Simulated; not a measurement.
**H5O3Sn with multiplicity 2: reaction (atom abstraction by a radical)**

How high is the barrier for the reaction (atom abstraction by a radical)? Relax the two ends, then run a nudged elastic band between them. Meant to form: H2–O8; to break: Sn1–H2. The start is a guess near the saddle point, from which both ends are pulled out.

Program: an electronic-structure code. Level of theory: UHF/def2-SVP. These are calculated values, not measurements.

## (1) The system as given

Bond lengths: Sn1–H2 1.990 Å, Sn1–H3 1.740 Å, Sn1–O4 1.959 Å, O4–H5 1.010 Å, Sn1–O6 1.959 Å, O6–H7 1.010 Å, O8–H9 1.010 Å. Angles: H2–Sn1–H3 109.4°, H2–Sn1–O4 109.5°, H2–Sn1–O6 109.5°, H3–Sn1–O4 109.5°, H3–Sn1–O6 109.5°, O4–Sn1–O6 109.5°, Sn1–O4–H5 109.5°, Sn1–O6–H7 109.5°.

As a file:

```xyz
9

Sn    0.0000    0.0000    0.0000
H     0.0000    0.0000    1.9900
H     1.6408    0.0000   -0.5794
O    -0.9232    1.5994   -0.6527
H    -1.8810    1.3686   -0.8751
O    -0.9232   -1.5994   -0.6527
H    -1.3778   -2.0650    0.1197
O     0.0000    0.0000    3.3000
H    -0.5144   -0.8011    3.6371
```

## (2) A restrained relaxation towards end A

Springs on the bonds that form and break draw the guess towards this end; the thresholds are loose.

The input, input.yaml:

```yaml
crystal:
  periodic: [false, false, false]
  atoms:
    - { symbol: Sn, position_ang: [0.0, 0.0, 0.0] }
    - { symbol: H, position_ang: [0.0, 0.0, 1.99] }
    - { symbol: H, position_ang: [1.6408, 0.0, -0.5794] }
    - { symbol: O, position_ang: [-0.9232, 1.5994, -0.6527] }
    - { symbol: H, position_ang: [-1.881, 1.3686, -0.8751] }
    - { symbol: O, position_ang: [-0.9232, -1.5994, -0.6527] }
    - { symbol: H, position_ang: [-1.3778, -2.065, 0.1197] }
    - { symbol: O, position_ang: [0.0, 0.0, 3.3] }
    - { symbol: H, position_ang: [-0.5144, -0.8011, 3.6371] }
magnetization:
  spin_polarized: true
  initial_magnetization: 1
basis:
  gaussian: { orbitals: def2-SVP }
hamiltonian:
  xc: hf
relax:
  f_tol: 0.15
  max_steps: 25
  restrain:
    - { distance: [1, 7], at: 2.21, k: 30.0 }
    - { distance: [0, 1], at: 1.74, k: 30.0 }
```

Started as:

```
dft run input.yaml --threads 2 --pin off --max-ram 3072MiB --backend cpu --events-out ev --progress --plain --runs-dir out
```

Standard output:

```text
Warning: RAYON_NUM_THREADS=2 ignored (pool sized by the plan → 2); use --threads N
The last accepted step is kept in <dir> (removed where the run ends without a failure and the disk answers)
Engine: dft, aarch64-unknown-linux-gnu
Functional definition: HF
  exchange = exact_x
  correlation = 0
1068 factors; integrals over basis functions are off by at most 4.2e-4 eV
mean field evaluation 1: about -11980.9929 eV, gradient 4.1e1 eV
mean field evaluation 2: about -11980.9983 eV, gradient 4.1e1 eV
mean field evaluation 4: about -11988.0244 eV, gradient 3.1e0 eV
mean field evaluation 8: about -11988.3272 eV, gradient 4.0e-1 eV
mean field evaluation 16: about -11986.8533 eV, gradient 3.4e0 eV
mean field -11988.33366369 eV, -440.5631361563 hartree, gradient 3.3e-5 eV, S^2 0.822730; 0 other end points of the search recorded, 0 dependent functions left out
the calculation of the forces begins
reference -11988.33366369 eV, -440.5631361563 hartree; 26, 25 occupied and 67, 68 virtual orbitals, 1068 factors
relax step   1: F+E_penalty+E_count = -11988.33366369 eV  Δ(F+E_penalty+E_count) = +0.000e0 eV  max|allowed force component| = 3.164e0 eV/Å  E_restraint = 13.08750000 eV  max|allowed force component, restraints' pulls added| = 3.284e1 eV/Å  Δτ_max = 0.0000 Å  (60 SCF iters, accepted)
  distance H 1 - O 7 = 1.3100 Å
  distance Sn 0 - H 1 = 1.9900 Å
these checks for a lower state are left out or cut short: starts, cluster_reference, orbital_swaps, neighbouring_geometries, increment
1068 factors; integrals over basis functions are off by at most 3.7e-4 eV
mean field evaluation 32: about -11988.9017 eV, gradient 7.4e-3 eV
mean field -11988.90174632 eV, -440.5840128078 hartree, gradient 2.3e-5 eV, S^2 0.767568; 0 other end points of the search recorded, 0 dependent functions left out
the calculation of the forces begins
reference -11988.90174632 eV, -440.5840128078 hartree; 26, 25 occupied and 67, 68 virtual orbitals, 1068 factors
relax step   2: F+E_penalty+E_count = -11988.90174632 eV  Δ(F+E_penalty+E_count) = -5.681e-1 eV  max|allowed force component| = 1.503e0 eV/Å  E_restraint = 4.34837377 eV  max|allowed force component, restraints' pulls added| = 1.867e1 eV/Å  Δτ_max = 0.1921 Å  (69 SCF iters, accepted)
  distance H 1 - O 7 = 1.6727 Å
  distance Sn 0 - H 1 = 1.7751 Å
these checks for a lower state are left out or cut short: starts, cluster_reference, orbital_swaps, neighbouring_geometries, increment
1068 factors; integrals over basis functions are off by at most 4.5e-4 eV
mean field -11989.16574653 eV, -440.5937146366 hartree, gradient 4.6e-6 eV, S^2 0.756082; 0 other end points of the search recorded, 0 dependent functions left out
the calculation of the forces begins
reference -11989.16574653 eV, -440.5937146366 hartree; 26, 25 occupied and 67, 68 virtual orbitals, 1068 factors
relax step   3: F+E_penalty+E_count = -11989.16574653 eV  Δ(F+E_penalty+E_count) = -2.640e-1 eV  max|allowed force component| = 7.648e-1 eV/Å  E_restraint = 0.56802613 eV  max|allowed force component, restraints' pulls added| = 5.430e0 eV/Å  Δτ_max = 0.1990 Å  (67 SCF iters, accepted)
  distance H 1 - O 7 = 2.0420 Å
  distance Sn 0 - H 1 = 1.6418 Å
these checks for a lower state are left out or cut short: starts, cluster_reference, orbital_swaps, neighbouring_geometries, increment
1068 factors; integrals over basis functions are off by at most 4.1e-4 eV
mean field -11989.28861551 eV, -440.5982299884 hartree, gradient 5.8e-6 eV, S^2 0.755537; 0 other end points of the search recorded, 0 dependent functions left out
the calculation of the forces begins
reference -11989.28861551 eV, -440.5982299884 hartree; 26, 25 occupied and 67, 68 virtual orbitals, 1068 factors
relax step   4: F+E_penalty+E_count = -11989.28861551 eV  Δ(F+E_penalty+E_count) = -1.229e-1 eV  max|allowed force component| = 8.676e-1 eV/Å  E_restraint = 0.01170889 eV  max|allowed force component, restraints' pulls added| = 8.671e-1 eV/Å  Δτ_max = 0.1946 Å  (66 SCF iters, accepted)
  distance H 1 - O 7 = 2.2053 Å
  distance Sn 0 - H 1 = 1.7125 Å
these checks for a lower state are left out or cut short: starts, cluster_reference, orbital_swaps, neighbouring_geometries, increment
1068 factors; integrals over basis functions are off by at most 4.0e-4 eV
mean field evaluation 64: about -11989.3287 eV, gradient 4.6e-3 eV
mean field -11989.32868713 eV, -440.5997025931 hartree, gradient 6.7e-6 eV, S^2 0.755316; 0 other end points of the search recorded, 0 dependent functions left out
the calculation of the forces begins
reference -11989.32868713 eV, -440.5997025931 hartree; 26, 25 occupied and 67, 68 virtual orbitals, 1068 factors
relax step   5: F+E_penalty+E_count = -11989.32868713 eV  Δ(F+E_penalty+E_count) = -4.007e-2 eV  max|allowed force component| = 6.084e-1 eV/Å  E_restraint = 0.00332455 eV  max|allowed force component, restraints' pulls added| = 4.310e-1 eV/Å  Δτ_max = 0.2000 Å  (66 SCF iters, accepted)
  distance H 1 - O 7 = 2.2188 Å
  distance Sn 0 - H 1 = 1.7280 Å
these checks for a lower state are left out or cut short: starts, cluster_reference, orbital_swaps, neighbouring_geometries, increment
1068 factors; integrals over basis functions are off by at most 4.0e-4 eV
mean field -11989.34919107 eV, -440.6004560992 hartree, gradient 2.3e-7 eV, S^2 0.755276; 0 other end points of the search recorded, 0 dependent functions left out
the calculation of the forces begins
reference -11989.34919107 eV, -440.6004560992 hartree; 26, 25 occupied and 67, 68 virtual orbitals, 1068 factors
relax step   6: F+E_penalty+E_count = -11989.34919107 eV  Δ(F+E_penalty+E_count) = -2.050e-2 eV  max|allowed force component| = 6.097e-1 eV/Å  E_restraint = 0.00304532 eV  max|allowed force component, restraints' pulls added| = 9.844e-2 eV/Å  Δτ_max = 0.1532 Å  (99 SCF iters, accepted)
  distance H 1 - O 7 = 2.2172 Å
  distance Sn 0 - H 1 = 1.7277 Å
1068 factors; integrals over basis functions are off by at most 4.0e-4 eV
mean field evaluation 96: about -11989.3492 eV, gradient 2.2e-5 eV
mean field evaluation 128: about -11989.3249 eV, gradient 5.0e-2 eV
mean field evaluation 160: about -11989.3023 eV, gradient 1.7e-2 eV
mean field evaluation 192: about -11987.3384 eV, gradient 2.4e1 eV
mean field evaluation 224: about -11980.3874 eV, gradient 2.1e1 eV
mean field evaluation 256: about -11983.0855 eV, gradient 3.8e0 eV
mean field evaluation 288: about -11982.6131 eV, gradient 4.5e0 eV
mean field evaluation 320: about -11989.3492 eV, gradient 1.1e-3 eV
mean field -11989.34919107 eV, -440.6004560992 hartree, gradient 3.3e-7 eV, S^2 0.755276; 4 other end points of the search recorded, 0 dependent functions left out
the calculation of the forces begins
reference -11989.34919107 eV, -440.6004560992 hartree; 26, 25 occupied and 67, 68 virtual orbitals, 1068 factors
Total energy: -11989.34919107 eV, -440.6004560992 hartree
Atom 0 at     0.044632     0.003638    -0.014253 Å, force    -0.077368    -0.047426     0.415496 eV/Å
Atom 1 at    -0.005074    -0.020149     1.712556 Å, force     0.009411     0.043127    -0.609673 eV/Å
Atom 2 at     1.575604     0.075840    -0.735570 Å, force    -0.013399    -0.034628    -0.006635 eV/Å
Atom 3 at    -1.001570     1.529221    -0.660539 Å, force    -0.029670     0.047076     0.029513 eV/Å
Atom 4 at    -1.814645     1.370957    -1.115239 Å, force     0.030698    -0.044118    -0.012902 eV/Å
Atom 5 at    -0.862304    -1.605273    -0.680113 Å, force     0.010041    -0.058249    -0.098240 eV/Å
Atom 6 at    -1.515152    -2.058553    -0.169619 Å, force     0.051829     0.098443     0.023376 eV/Å
Atom 7 at     0.110203    -0.036057     3.926672 Å, force     0.018554    -0.011965     0.237162 eV/Å
Atom 8 at    -0.510495    -0.757124     4.023005 Å, force    -0.000096     0.007739     0.021903 eV/Å
Dipole moment:    -0.291791    -0.463888     0.363408 e Å
```

Wall time 20 s (2 threads of Arm Neoverse V1, shared host); peak memory 0.31 GiB.

The steps of the relaxation:

```tsv
step	energy from step 1 (eV)	largest force component (eV/Å)
1	0.0000	3.1640
2	-0.5681	1.5030
3	-0.8321	0.7648
4	-0.9550	0.8676
5	-0.9950	0.6084
6	-1.0155	0.6097
```

Step 1 is the start. Energies and forces in the table leave out the springs, which the log lists apart; the run stops on the force with the springs' pull added.

After: Bond lengths: Sn1–H2 1.728 Å, Sn1–H3 1.694 Å, Sn1–O4 1.959 Å, O4–H5 0.945 Å, Sn1–O6 1.963 Å, O6–H7 0.945 Å, O8–H9 0.956 Å. Angles: H2–Sn1–H3 116.9°, H2–Sn1–O4 109.0°, H2–Sn1–O6 108.3°, H3–Sn1–O4 108.0°, H3–Sn1–O6 107.9°, O4–Sn1–O6 106.2°, Sn1–O4–H5 119.2°, Sn1–O6–H7 122.0°.

## (3) End point A

It starts where the restrained run ended.

The input, input.yaml:

```yaml
crystal:
  periodic: [false, false, false]
  atoms:
    - { symbol: Sn, position_ang: [0.044632, 0.003638, -0.014253] }
    - { symbol: H, position_ang: [-0.005074, -0.020149, 1.712556] }
    - { symbol: H, position_ang: [1.575604, 0.07584, -0.73557] }
    - { symbol: O, position_ang: [-1.00157, 1.529221, -0.660539] }
    - { symbol: H, position_ang: [-1.814645, 1.370957, -1.115239] }
    - { symbol: O, position_ang: [-0.862304, -1.605273, -0.680113] }
    - { symbol: H, position_ang: [-1.515152, -2.058553, -0.169619] }
    - { symbol: O, position_ang: [0.110203, -0.036057, 3.926672] }
    - { symbol: H, position_ang: [-0.510495, -0.757124, 4.023005] }
magnetization:
  spin_polarized: true
  initial_magnetization: 1
basis:
  gaussian: { orbitals: def2-SVP }
hamiltonian:
  xc: hf
relax:
  f_tol: 0.03
  max_steps: 50
output:
  orbitals: {}
```

Started as:

```
dft run input.yaml --threads 2 --pin off --max-ram 3072MiB --backend cpu --events-out ev --progress --plain --runs-dir out
```

Standard output, shortened:

```text
Warning: RAYON_NUM_THREADS=2 ignored (pool sized by the plan → 2); use --threads N
[...]
[... 1 set-up line as earlier in the session ...]
[...]
1061 factors; integrals over basis functions are off by at most 5.8e-4 eV
[...]
mean field -11989.34918865 eV, -440.6004560100 hartree, gradient 6.4e-6 eV, S^2 0.755276; 3 other end points of the search recorded, 0 dependent functions left out
[...]
reference -11989.34918865 eV, -440.6004560100 hartree; 26, 25 occupied and 67, 68 virtual orbitals, 1061 factors
[...]
relax step  10: F+E_penalty+E_count = -11989.37540199 eV  Δ(F+E_penalty+E_count) = +1.180e-1 eV  max|allowed force component| = 2.979e0 eV/Å  Δτ_max = 0.1954 Å  (115 SCF iters, rejected (line search))
[...]
relax step  11: F+E_penalty+E_count = -11989.49365557 eV  Δ(F+E_penalty+E_count) = -2.246e-4 eV  max|allowed force component| = 1.179e-2 eV/Å  Δτ_max = 0.0112 Å  (109 SCF iters, accepted)
[...]
relax step  12: F+E_penalty+E_count = -11989.49435424 eV  Δ(F+E_penalty+E_count) = -6.987e-4 eV  max|allowed force component| = 1.795e-1 eV/Å  Δτ_max = 0.0797 Å  (109 SCF iters, accepted)
[...]
```

## (4) The output, continued: end point A relaxed

The log, continued:

```text
1062 factors; integrals over basis functions are off by at most 5.2e-4 eV
mean field evaluation 448: about -11989.4950 eV, gradient 1.4e-4 eV
mean field -11989.49502208 eV, -440.6058152897 hartree, gradient 9.2e-9 eV, S^2 0.754774; 0 other end points of the search recorded, 0 dependent functions left out
the calculation of the forces begins
reference -11989.49502208 eV, -440.6058152897 hartree; 26, 25 occupied and 67, 68 virtual orbitals, 1062 factors
relax step  13: F+E_penalty+E_count = -11989.49502208 eV  Δ(F+E_penalty+E_count) = -6.678e-4 eV  max|allowed force component| = 1.227e-1 eV/Å  Δτ_max = 0.0343 Å  (109 SCF iters, accepted)
these checks for a lower state are left out or cut short: starts, cluster_reference, orbital_swaps, neighbouring_geometries, increment
1062 factors; integrals over basis functions are off by at most 5.4e-4 eV
mean field -11989.49559441 eV, -440.6058363224 hartree, gradient 1.5e-8 eV, S^2 0.754786; 0 other end points of the search recorded, 0 dependent functions left out
the calculation of the forces begins
reference -11989.49559441 eV, -440.6058363224 hartree; 26, 25 occupied and 67, 68 virtual orbitals, 1062 factors
relax step  14: F+E_penalty+E_count = -11989.49559441 eV  Δ(F+E_penalty+E_count) = -5.723e-4 eV  max|allowed force component| = 1.716e-1 eV/Å  Δτ_max = 0.0535 Å  (108 SCF iters, accepted)
these checks for a lower state are left out or cut short: starts, cluster_reference, orbital_swaps, neighbouring_geometries, increment
1061 factors; integrals over basis functions are off by at most 5.6e-4 eV
mean field evaluation 480: about -11989.4939 eV, gradient 2.0e-3 eV
mean field -11989.49386329 eV, -440.6057727051 hartree, gradient 1.1e-8 eV, S^2 0.754872; 0 other end points of the search recorded, 0 dependent functions left out
the calculation of the forces begins
reference -11989.49386329 eV, -440.6057727051 hartree; 26, 25 occupied and 67, 68 virtual orbitals, 1061 factors
relax step  15: F+E_penalty+E_count = -11989.49386329 eV  Δ(F+E_penalty+E_count) = +1.731e-3 eV  max|allowed force component| = 4.854e-1 eV/Å  Δτ_max = 0.0712 Å  (111 SCF iters, rejected (line search))
these checks for a lower state are left out or cut short: starts, cluster_reference, orbital_swaps, neighbouring_geometries, increment
1062 factors; integrals over basis functions are off by at most 5.5e-4 eV
mean field -11989.49644137 eV, -440.6058674478 hartree, gradient 8.1e-9 eV, S^2 0.754763; 0 other end points of the search recorded, 0 dependent functions left out
the calculation of the forces begins
reference -11989.49644137 eV, -440.6058674478 hartree; 26, 25 occupied and 67, 68 virtual orbitals, 1062 factors
relax step  16: F+E_penalty+E_count = -11989.49644137 eV  Δ(F+E_penalty+E_count) = -8.470e-4 eV  max|allowed force component| = 2.665e-2 eV/Å  Δτ_max = 0.0356 Å  (109 SCF iters, accepted)
these checks for a lower state are left out or cut short: starts, cluster_reference, orbital_swaps, neighbouring_geometries, increment
1062 factors; integrals over basis functions are off by at most 5.7e-4 eV
mean field evaluation 512: about -11989.4947 eV, gradient 6.0e-1 eV
mean field -11989.49652398 eV, -440.6058704835 hartree, gradient 5.8e-6 eV, S^2 0.754809; 0 other end points of the search recorded, 0 dependent functions left out
the calculation of the forces begins
reference -11989.49652398 eV, -440.6058704835 hartree; 26, 25 occupied and 67, 68 virtual orbitals, 1062 factors
relax step  17: F+E_penalty+E_count = -11989.49652398 eV  Δ(F+E_penalty+E_count) = -8.261e-5 eV  max|allowed force component| = 2.389e-1 eV/Å  Δτ_max = 0.0715 Å  (69 SCF iters, accepted)
these checks for a lower state are left out or cut short: starts, cluster_reference, orbital_swaps, neighbouring_geometries, increment
1062 factors; integrals over basis functions are off by at most 5.6e-4 eV
mean field -11989.49703241 eV, -440.6058891682 hartree, gradient 2.0e-8 eV, S^2 0.754793; 0 other end points of the search recorded, 0 dependent functions left out
the calculation of the forces begins
reference -11989.49703241 eV, -440.6058891682 hartree; 26, 25 occupied and 67, 68 virtual orbitals, 1062 factors
relax step  18: F+E_penalty+E_count = -11989.49703241 eV  Δ(F+E_penalty+E_count) = -5.084e-4 eV  max|allowed force component| = 1.637e-1 eV/Å  Δτ_max = 0.0376 Å  (106 SCF iters, accepted)
these checks for a lower state are left out or cut short: starts, cluster_reference, orbital_swaps, neighbouring_geometries, increment
1062 factors; integrals over basis functions are off by at most 5.4e-4 eV
mean field evaluation 544: about -11989.4978 eV, gradient 4.2e-4 eV
mean field -11989.49782759 eV, -440.6059183905 hartree, gradient 2.7e-8 eV, S^2 0.754755; 0 other end points of the search recorded, 0 dependent functions left out
the calculation of the forces begins
reference -11989.49782759 eV, -440.6059183905 hartree; 26, 25 occupied and 67, 68 virtual orbitals, 1062 factors
relax step  19: F+E_penalty+E_count = -11989.49782759 eV  Δ(F+E_penalty+E_count) = -7.952e-4 eV  max|allowed force component| = 1.642e-2 eV/Å  Δτ_max = 0.0341 Å  (110 SCF iters, accepted)
1062 factors; integrals over basis functions are off by at most 5.4e-4 eV
mean field evaluation 576: about -11931.0516 eV, gradient 8.8e1 eV
mean field evaluation 608: about -11989.4910 eV, gradient 1.4e-2 eV
mean field evaluation 640: about -11989.4843 eV, gradient 1.0e-2 eV
mean field evaluation 672: about -11987.5199 eV, gradient 2.4e1 eV
mean field evaluation 704: about -11981.2160 eV, gradient 1.8e1 eV
mean field evaluation 736: about -11979.5300 eV, gradient 1.4e1 eV
mean field evaluation 768: about -11989.4908 eV, gradient 1.4e-2 eV
mean field -11989.49782759 eV, -440.6059183905 hartree, gradient 9.2e-9 eV, S^2 0.754755; 4 other end points of the search recorded, 0 dependent functions left out
the calculation of the forces begins
reference -11989.49782759 eV, -440.6059183905 hartree; 26, 25 occupied and 67, 68 virtual orbitals, 1062 factors
Total energy: -11989.49782759 eV, -440.6059183905 hartree
Atom 0 at    -0.076364    -0.083886    -0.091803 Å, force     0.007478     0.008860    -0.016416 eV/Å
Atom 1 at    -0.146394    -0.200753     1.596905 Å, force    -0.001607    -0.004117     0.012980 eV/Å
Atom 2 at     1.435795     0.206948    -0.807383 Å, force    -0.007436    -0.001651     0.003248 eV/Å
Atom 3 at    -1.350846     1.343143    -0.534036 Å, force     0.000966    -0.001498     0.001878 eV/Å
Atom 4 at    -1.491616     1.560032    -1.442687 Å, force     0.001077    -0.000617     0.001897 eV/Å
Atom 5 at    -0.722354    -1.724778    -0.952082 Å, force    -0.000047    -0.002129    -0.002591 eV/Å
Atom 6 at    -1.563043    -2.070618    -0.695428 Å, force    -0.000975    -0.001895    -0.002049 eV/Å
Atom 7 at     0.400568    -0.458610     4.547076 Å, force    -0.002647     0.000746     0.001174 eV/Å
Atom 8 at    -0.464547    -0.068978     4.666339 Å, force     0.003191     0.002301    -0.000121 eV/Å
Dipole moment:    -0.233747     0.148930     0.154341 e Å
```

It took 62 s on 2 threads of Arm Neoverse V1, shared host; peak memory 0.31 GiB.

The steps of the relaxation:

```tsv
step	energy from step 1 (eV)	largest force component (eV/Å)
1	0.0000	0.6097
2	-0.0381	0.5760
3	-0.0741	0.4670
4	-0.0919	0.2874
5	-0.1060	0.1432
6	-0.1305	0.1443
7	-0.1360	0.1915
8	-0.1422	0.0480
9	-0.1442	0.0129
10x	-0.0262	2.9789
11	-0.1445	0.0118
12	-0.1452	0.1795
13	-0.1458	0.1227
14	-0.1464	0.1716
15x	-0.1447	0.4854
16	-0.1473	0.0266
17	-0.1473	0.2389
18	-0.1478	0.1637
19	-0.1486	0.0164
```

Step 1 is the start. 2 steps were tried and not accepted (marked x).

After: Bond lengths: Sn1–H2 1.694 Å, Sn1–H3 1.698 Å, Sn1–O4 1.964 Å, O4–H5 0.945 Å, Sn1–O6 1.962 Å, O6–H7 0.945 Å, O8–H9 0.956 Å. Angles: H2–Sn1–H3 117.9°, H2–Sn1–O4 104.3°, H2–Sn1–O6 111.5°, H3–Sn1–O4 111.0°, H3–Sn1–O6 104.6°, O4–Sn1–O6 107.2°, Sn1–O4–H5 118.7°, Sn1–O6–H7 118.7°.

## (5) Pulling towards end B

Springs on the bonds that form and break draw the guess towards this end; the thresholds are loose.

The input, input.yaml:

```yaml
crystal:
  periodic: [false, false, false]
  atoms:
    - { symbol: Sn, position_ang: [0.0, 0.0, 0.0] }
    - { symbol: H, position_ang: [0.0, 0.0, 1.99] }
    - { symbol: H, position_ang: [1.6408, 0.0, -0.5794] }
    - { symbol: O, position_ang: [-0.9232, 1.5994, -0.6527] }
    - { symbol: H, position_ang: [-1.881, 1.3686, -0.8751] }
    - { symbol: O, position_ang: [-0.9232, -1.5994, -0.6527] }
    - { symbol: H, position_ang: [-1.3778, -2.065, 0.1197] }
    - { symbol: O, position_ang: [0.0, 0.0, 3.3] }
    - { symbol: H, position_ang: [-0.5144, -0.8011, 3.6371] }
magnetization:
  spin_polarized: true
  initial_magnetization: 1
basis:
  gaussian: { orbitals: def2-SVP }
hamiltonian:
  xc: hf
relax:
  f_tol: 0.15
  max_steps: 25
  restrain:
    - { distance: [1, 7], at: 1.01, k: 30.0 }
    - { distance: [0, 1], at: 2.94, k: 30.0 }
```

Started as:

```
dft run input.yaml --threads 2 --pin off --max-ram 3072MiB --backend cpu --events-out ev --progress --plain --runs-dir out
```

Standard output, shortened:

```text
Warning: RAYON_NUM_THREADS=2 ignored (pool sized by the plan → 2); use --threads N
[...]
[... 1 set-up line as earlier in the session ...]
[...]
1068 factors; integrals over basis functions are off by at most 4.2e-4 eV
[...]
mean field -11988.33366369 eV, -440.5631361563 hartree, gradient 3.3e-5 eV, S^2 0.822730; 0 other end points of the search recorded, 0 dependent functions left out
[...]
reference -11988.33366369 eV, -440.5631361563 hartree; 26, 25 occupied and 67, 68 virtual orbitals, 1068 factors
[...]
relax step  14: F+E_penalty+E_count = -11990.45184855 eV  Δ(F+E_penalty+E_count) = +9.511e-2 eV  max|allowed force component| = 3.055e0 eV/Å  E_restraint = 0.00095671 eV  max|allowed force component, restraints' pulls added| = 3.070e0 eV/Å  Δτ_max = 0.1950 Å  (44 SCF iters, rejected (line search))
  distance H 1 - O 7 = 1.0105 Å
  distance Sn 0 - H 1 = 2.9480 Å
[...]
1068 factors; integrals over basis functions are off by at most 9.6e-4 eV
```

(Continued in part 2 of 3.)
